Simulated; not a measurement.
# ZrCS2O: the cost of one run

Program: an electronic-structure code. Level of theory: DFT PBE+D3(BJ), scalar-relativistic, plane waves, PAW. These are calculated values, not measurements.

6 further runs of the same task are left out: 6 set aside as unsound or not needed.

### Step 1. The structure to begin with

It takes space group P-6m2 (No. 187, hexagonal). Conventional cell: a = 3.542 Å, b = 3.542 Å, c = 32.000 Å, α = 90.00°, β = 90.00°, γ = 120.00°. Zr (site symmetry -6m2) has 6 S at 2.58 Å as nearest neighbours. S (site symmetry 3m) has 3 Zr at 2.58 Å as nearest neighbours.

Coordinates:

```xyz
3
Lattice="3.5417 0.0000 0.0000 -1.7709 3.0672 0.0000 0.0000 0.0000 32.0000" Properties=species:S:1:pos:R:3 pbc="T T T"
Zr    0.0000    0.0000   16.0000
S     0.0000    2.0448   17.5757
S     0.0000    2.0448   14.4243
```

This sheet was relaxed beforehand with the same method; its gap on the mesh is 1.02 eV.

### Step 2. Plan of the scan

Atoms count from 1 in the order of the input.

CO is moved over the surface cell; relaxed at each place: the height of the adsorbate's atoms; substrate rigid; the origin of the map has the adsorbate above S2.

The axes are (1) position of C4 along the first surface vector, from above S2: 6 values from 0.000 to 0.833, periodic; (2) position of C4 along the second surface vector, from above S2: 6 values from 0.000 to 0.833, periodic.

Relaxed at each point: the height of the adsorbate's atoms; substrate rigid. Points are written as (first, second).

The two vectors of the plane (Å): (3.542, 0.000, 0.000); (-1.771, 3.067, 0.000).

### Step 3. The run at (0/6, 0/6) of the map's two axes

Contents of input.yaml:

```yaml
crystal:
  lattice:
    - [3.5417231155, 0.0, 0.0]
    - [-1.7708615578, 3.0672221911, 0.0]
    - [0.0, 0.0, 19.8014111569]
  atoms:
    - { symbol: Zr, position: [0.0, 0.0, 0.2815812234] }
    - { symbol: S, position: [0.3333333333, 0.6666666667, 0.3611566418] }
    - { symbol: S, position: [0.3333333333, 0.6666666667, 0.202005805] }
    - { symbol: C, position: [0.3333333333, 0.6666666667, 0.4550893411] }
    - { symbol: O, position: [0.3333333333, 0.6666666667, 0.5131660101] }
basis:
  ecutwfc: 420
kpoints:
  mp_grid: { grid: [9, 9, 1] }
hamiltonian:
  xc: pbe
  pseudopotentials: { kind: paw, paw: { folder: soft_1 } }
  dispersion: d3bj
scf:
  occupations: { method: gaussian, width: 0.05 }
output:
  forces: true
  eigenvalues: true
relax:
  adjacent_minimum: "off"
  f_tol: 0.025
  max_steps: 16
  constraints: [{ sites: [0, 1, 2] }, { sites: [3, 4], fix: xy }]
efield:
  axis: 3
  dipole_correction: true
  ramp_width: 0.04
```

Run with:

```
> dft run input.yaml --threads 1 --pin off --max-ram 3072MiB --backend cpu --events-out ev --progress --plain --runs-dir out
```

What time and memory should one allow on 1 thread of Arm Neoverse V2, shared host?

About 51 s, with a peak of 0.4 GiB.
